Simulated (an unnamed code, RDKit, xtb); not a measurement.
**Isomers of C2H9ClGe2, a sample narrowed down**

A sample of isomers of C2H9ClGe2 is drawn. Aim: find which of them has the lowest free energy at 298.15 K, then its properties. The sample is small against all isomers, and the most stable one of this formula need not be in it.

Plan: many cheap relaxations first (GFN2-xTB), then density-functional screening, relaxation at PBE0-D3(BJ)/def2-SVP, vibrations (at GFN2-xTB) and a final energy. The numbers are computed, not measured.

## 1. Candidates

Isomers were taken from a list of plausible structures; this is a sample, not all of them. That gives 4 candidates.

```
label                      SMILES     spin
 c013  [CH3][Ge@H]([GeH3])[CH2]Cl  singlet
 c020        ClC[CH2][GeH2][GeH3]  singlet
 c123    Cl[CH2][GeH2][CH2][GeH3]  singlet
 c299    C[CH2][Ge@H]([Cl])[GeH3]  singlet
```

Candidates are built by distance geometry, with a force field where one applies, in up to four conformers (letters a to d).

## 2. Cheap relaxation of all starts

All 12 starts are relaxed the same way. One of them, c299a (taken from a list of plausible isomers, embedded by distance geometry and UFF), in full:

start.xyz

```xyz
14
c299a
C      0.167911     0.201228    -1.159815
C      0.504298     0.300776     0.314748
Cl     0.764286    -3.117621     0.378360
Ge    -0.126051    -1.311454     1.263892
Ge    -2.506376    -1.407401     0.986569
H      0.614023     1.069199    -1.660941
H     -0.918681     0.134685    -1.250814
H      0.655317    -0.689232    -1.598081
H      1.621152     0.292695     0.464873
H      0.067290     1.144347     0.742355
H      0.222947    -1.216106     2.700500
H     -3.184982    -0.126362     1.570071
H     -2.905937    -1.527895    -0.478007
H     -3.073701    -2.625605     1.778060
```

Run with:

```bash
$ xtb start.xyz --gfn 2 --opt
```

What it wrote, shortened:

```text
* xtb version 6.7.1
[...]
          :  # basis functions                  47          :
[...]
          :  # electrons                        32          :
[...]
          :  Hamiltonian                  GFN2-xTB          :
[...]
          :  net charge                          0          :
          :  unpaired electrons                  0          :
[...]
   *** convergence criteria satisfied after 14 iterations ***
[...]
   *** GEOMETRY OPTIMIZATION CONVERGED AFTER 22 ITERATIONS ***
[...]
   *** convergence criteria satisfied after 3 iterations ***
[...]
         ::                     SUMMARY                     ::
         :::::::::::::::::::::::::::::::::::::::::::::::::::::
         :: total energy             -17.323322718625 Eh    ::
         :: gradient norm              0.000553902174 Eh/a0 ::
         :: HOMO-LUMO gap              5.876715733207 eV    ::
         ::.................................................::
         :: SCC energy               -17.456215985990 Eh    ::
         :: -> isotropic ES           -0.002278488359 Eh    ::
         :: -> anisotropic ES          0.002297480938 Eh    ::
         :: -> anisotropic XC          0.006169623309 Eh    ::
         :: -> dispersion             -0.010192311051 Eh    ::
         :: repulsion energy           0.132893267365 Eh    ::
         :: add. restraining           0.000000000000 Eh    ::
         :: total charge              -0.000000000000 e     ::
         :::::::::::::::::::::::::::::::::::::::::::::::::::::
[...]
        16        2.0000           -0.3966844             -10.7943 (HOMO)
        17                         -0.1807190              -4.9176 (LUMO)
[...]
     #   Z          covCN         q      C6AA      α(0)
     1   6 C        3.768    -0.096    22.377     6.742
     2   6 C        3.704    -0.100    22.571     6.792
     3  17 Cl       0.816    -0.189   104.999    15.675
     4  32 Ge       3.589     0.199   168.478    23.343
     5  32 Ge       3.759     0.082   170.116    23.412
     6   1 H        0.925     0.038     2.472     2.459
     7   1 H        0.924     0.039     2.461     2.453
     8   1 H        0.925     0.044     2.397     2.421
     9   1 H        0.925     0.041     2.435     2.440
    10   1 H        0.924     0.038     2.479     2.462
    11   1 H        0.928    -0.040     3.847     3.067
    12   1 H        0.938    -0.023     3.486     2.919
    13   1 H        0.938    -0.017     3.373     2.871
    14   1 H        0.938    -0.016     3.348     2.861
[...]
     #   Z sym  total        # sym  WBO       # sym  WBO       # sym  WBO
 ---------------------------------------------------------------------------
     1   6 C    3.997 --     2 C    1.026     6 H    0.982     8 H    0.982
                             7 H    0.976
     2   6 C    3.992 --     1 C    1.026    10 H    0.966     9 H    0.963
                             4 Ge   0.834
     3  17 Cl   1.322 --     4 Ge   1.169
     4  32 Ge   3.672 --     3 Cl   1.169     2 C    0.834    11 H    0.795
                             5 Ge   0.633
     5  32 Ge   3.412 --    12 H    0.856    14 H    0.854    13 H    0.852
                             4 Ge   0.633
     6   1 H    0.998 --     1 C    0.982
     7   1 H    0.998 --     1 C    0.976
     8   1 H    0.998 --     1 C    0.982
     9   1 H    0.998 --     2 C    0.963
[...]
molecular dipole:
                 x           y           z       tot (Debye)
 q only:       -0.368       0.686       0.004
   full:       -0.028       0.796      -0.005       2.024
molecular quadrupole (traceless):
[...]
          | TOTAL ENERGY              -17.323322718625 Eh   |
          | GRADIENT NORM               0.000553902174 Eh/α |
          | HOMO-LUMO GAP               5.876715733207 eV   |
           -------------------------------------------------
[...]
```

Hardware: 2 threads of Intel Xeon at 2.70GHz, shared host.

## 3. The minima found

12 of the 12 relaxations converged. 12 distinct structures remain:

```
label  start                SMILES after     spin  energy (kcal/mol)
c299a  drawn    C[CH2][Ge@H]([Cl])[GeH3]  singlet                0.0
c299b  drawn    C[CH2][Ge@H]([Cl])[GeH3]  singlet                0.6
c020c  drawn        ClC[CH2][GeH2][GeH3]  singlet               33.7
c020d  drawn        ClC[CH2][GeH2][GeH3]  singlet               35.6
c020a  drawn        ClC[CH2][GeH2][GeH3]  singlet               36.9
c020b  drawn        ClC[CH2][GeH2][GeH3]  singlet               37.3
c013a  drawn  [CH3][Ge@H]([GeH3])[CH2]Cl  singlet               39.2
c013b  drawn  [CH3][Ge@H]([GeH3])[CH2]Cl  singlet               40.4
c123a  drawn    Cl[CH2][GeH2][CH2][GeH3]  singlet               52.8
c123b  drawn    Cl[CH2][GeH2][CH2][GeH3]  singlet               53.0
c123c  drawn    Cl[CH2][GeH2][CH2][GeH3]  singlet               53.6
c123d  drawn    Cl[CH2][GeH2][CH2][GeH3]  singlet               53.8
```

## 4. Second filter: single points

A choice of the minima (the low ones first, few conformers of a pattern, up to a cap) and the lowest that fell apart get a single point at r2SCAN-D4/def2-SVP on the tight-binding geometry, and one at HF/STO-3G for comparison. The lowest singlets are also tried as triplets at the same geometry (label ending in t). The first, c299a:

input.yaml

```yaml
crystal:
  periodic: [false, false, false]
  atoms:
    - {symbol: C, position_ang: [0.146200, 0.254635, -1.168561]}
    - {symbol: C, position_ang: [0.693037, 0.176734, 0.249793]}
    - {symbol: Cl, position_ang: [0.686625, -3.132136, 0.598135]}
    - {symbol: Ge, position_ang: [-0.159994, -1.315020, 1.279681]}
    - {symbol: Ge, position_ang: [-2.558953, -1.390778, 1.028065]}
    - {symbol: H, position_ang: [0.615663, 1.063849, -1.725772]}
    - {symbol: H, position_ang: [-0.930966, 0.430698, -1.152599]}
    - {symbol: H, position_ang: [0.331164, -0.678146, -1.699961]}
    - {symbol: H, position_ang: [1.772332, 0.022379, 0.229678]}
    - {symbol: H, position_ang: [0.508944, 1.115538, 0.773418]}
    - {symbol: H, position_ang: [0.257679, -1.226090, 2.757307]}
    - {symbol: H, position_ang: [-3.216390, -0.080772, 1.351716]}
    - {symbol: H, position_ang: [-3.000644, -1.718924, -0.367894]}
    - {symbol: H, position_ang: [-3.243200, -2.400712, 1.898765]}
basis:
  gaussian:
    orbitals: def2-SVP
hamiltonian:
  xc: r2scan
  dispersion: d4
scf:
  lower_state_search: "off"
output: {orbitals: {seedname: orbitals}}
```

Run with:

```bash
$ dft run input.yaml --threads 2 --pin off --max-ram 5220MiB --events-out events.jsonl --progress --plain --runs-dir runs
```

What it wrote, shortened:

```text
Warning: RAYON_NUM_THREADS=2 ignored (pool sized by the plan → 2); use --threads N
Functional definition: r2SCAN
  name "r2SCAN"
[...]
1735 factors; their error is unknown
[...]
mean field -127759.21416190 eV, -4695.0645221443 hartree, gradient 8.9e-6 eV, S^2 0.000000; 0 other end points of the search recorded, 0 dependent functions left out
reference -127759.21417383 eV, -4695.0645225825 hartree; 51, 51 occupied and 104, 104 virtual orbitals, 1735 factors
Total energy: -127759.30512206 eV, -4695.0678648684 hartree
Checks for a lower state left out: stability, starts, cluster_reference, orbital_swaps, neighbouring_geometries, increment
```

It took 3.3 s on 2 threads of Intel Xeon at 2.70GHz, shared host; peak memory 0.24 GiB.

Relative energies in kcal/mol, each column from its lowest structure that stays in one piece:

```
 label                    SMILES     spin  GFN2-xTB  HF/STO-3G  r2SCAN-D4/def2-SVP
 c299b  C[CH2][Ge@H]([Cl])[GeH3]  singlet       0.6        0.0                 0.0
 c299a  C[CH2][Ge@H]([Cl])[GeH3]  singlet       0.0        0.5                 0.1
 c020d      ClC[CH2][GeH2][GeH3]  singlet      35.6       39.5                34.4
 c020c      ClC[CH2][GeH2][GeH3]  singlet      33.7       41.9                34.8
c299bt  C[CH2][Ge@H]([Cl])[GeH3]  triplet         –          –               133.5
c020dt      ClC[CH2][GeH2][GeH3]  triplet         –          –               185.1
```

## 5. Relaxing the best candidates

3 candidates are relaxed at PBE0-D3(BJ)/def2-SVP (chosen among the lowest in one piece, one conformer a pattern, with other spins of them); 1 did not finish. The first, c299b:

input.yaml

```yaml
crystal:
  periodic: [false, false, false]
  atoms:
    - {symbol: C, position_ang: [1.491377, -1.372924, -0.185898]}
    - {symbol: C, position_ang: [0.516934, -0.215672, -0.023362]}
    - {symbol: Cl, position_ang: [-1.435360, -1.398964, -2.443343]}
    - {symbol: Ge, position_ang: [-1.374316, -0.727234, -0.436901]}
    - {symbol: Ge, position_ang: [-2.986122, 1.037968, -0.093946]}
    - {symbol: H, position_ang: [1.480598, -1.739146, -1.210895]}
    - {symbol: H, position_ang: [2.506020, -1.060744, 0.056746]}
    - {symbol: H, position_ang: [1.218715, -2.197790, 0.470248]}
    - {symbol: H, position_ang: [0.803374, 0.608265, -0.680350]}
    - {symbol: H, position_ang: [0.555665, 0.162410, 0.999688]}
    - {symbol: H, position_ang: [-1.735294, -1.971671, 0.388767]}
    - {symbol: H, position_ang: [-4.403276, 0.657396, -0.398906]}
    - {symbol: H, position_ang: [-2.719296, 2.253420, -0.931821]}
    - {symbol: H, position_ang: [-3.006413, 1.538371, 1.320342]}
basis:
  gaussian: {orbitals: def2-SVP}
total_charge: 0
hamiltonian: {xc: pbe0, dispersion: d3bj}
scf: {lower_state_search: "off"}
relax: {f_tol: 0.006}
```

Run with:

```bash
$ dft run input.yaml --threads 2 --pin off --max-ram 5220MiB --events-out events.jsonl --progress --plain --runs-dir runs
```

What it wrote, shortened:

```text
Warning: RAYON_NUM_THREADS=2 ignored (pool sized by the plan → 2); use --threads N
[...]
Functional definition: PBE0
  name "PBE0"
[...]
1669 factors; integrals over basis functions are off by at most 3.4e-4 eV
[...]
mean field -127740.62567559 eV, -4694.3814078721 hartree, gradient 6.5e-6 eV, S^2 0.000000; 0 other end points of the search recorded, 0 dependent functions left out
[...]
reference -127740.62570917 eV, -4694.3814091060 hartree; 51, 51 occupied and 104, 104 virtual orbitals, 1669 factors
relax step   1: F+E_penalty+E_count = -127740.94491724 eV  Δ(F+E_penalty+E_count) = +0.000e0 eV  max|allowed force component| = 1.275e0 eV/Å  Δτ_max = 0.0000 Å  (15 SCF iters, accepted)
[...]
relax step   4: F+E_penalty+E_count = -127741.11197231 eV  Δ(F+E_penalty+E_count) = -2.043e-3 eV  max|allowed force component| = 2.761e-2 eV/Å  Δτ_max = 0.0174 Å  (19 SCF iters, accepted)
[...]
Atom 5 at     1.401814    -1.678985    -1.291805 Å, force     0.000231    -0.000189     0.000950 eV/Å
Atom 6 at     2.513100    -1.016378    -0.070767 Å, force    -0.000103    -0.001096     0.000106 eV/Å
Atom 7 at     1.302061    -2.230494     0.392451 Å, force     0.000631    -0.000009    -0.000714 eV/Å
Atom 8 at     0.690629     0.657963    -0.558515 Å, force     0.000566     0.000733     0.001121 eV/Å
Atom 9 at     0.530198     0.082016     1.106442 Å, force     0.000087     0.001347    -0.000410 eV/Å
Atom 10 at    -1.775332    -1.994203     0.506278 Å, force     0.000291     0.000363    -0.000205 eV/Å
Atom 11 at    -4.372427     0.577393    -0.511822 Å, force    -0.000517     0.000615    -0.000488 eV/Å
Atom 12 at    -2.544512     2.208980    -1.053940 Å, force     0.000787     0.000151     0.000056 eV/Å
Atom 13 at    -3.011969     1.598342     1.329737 Å, force     0.000156    -0.000161     0.000251 eV/Å
Dipole moment:     0.172835     0.177282     0.425801 e Å
Checks for a lower state left out: stability, starts, cluster_reference, orbital_swaps, neighbouring_geometries, increment
```

Run time: 65 s. Hardware: 2 threads of Intel Xeon at 2.70GHz, shared host; peak memory 0.48 GiB.

Energy change by step (eV): 0.0000, -0.1528, -0.1650, -0.1671, -0.1685, -0.1698, -0.1701, -0.1702, -0.1703, -0.1703, -0.1703, -0.1703.

After the run. Bond lengths: C1–C2 1.522 Å, C2–Ge4 1.956 Å, Cl3–Ge4 2.189 Å, Ge4–Ge5 2.422 Å, C1–H6 1.101 Å, C1–H7 1.101 Å, C1–H8 1.101 Å, C2–H9 1.102 Å, C2–H10 1.104 Å, Ge4–H11 1.543 Å, Ge5–H12 1.537 Å, Ge5–H13 1.538 Å, Ge5–H14 1.541 Å. Some angles: C1–C2–Ge4 113.3°, C2–Ge4–Cl3 106.1°, C2–Ge4–Ge5 114.6°, Cl3–Ge4–Ge5 105.5°, C1–C2–H9 111.2°, C1–C2–H10 111.6°, Ge4–C2–H9 106.8°, Ge4–C2–H10 106.9°, C2–C1–H6 111.0°, C2–C1–H7 111.3°.

(Continued in part 2 of 2.)
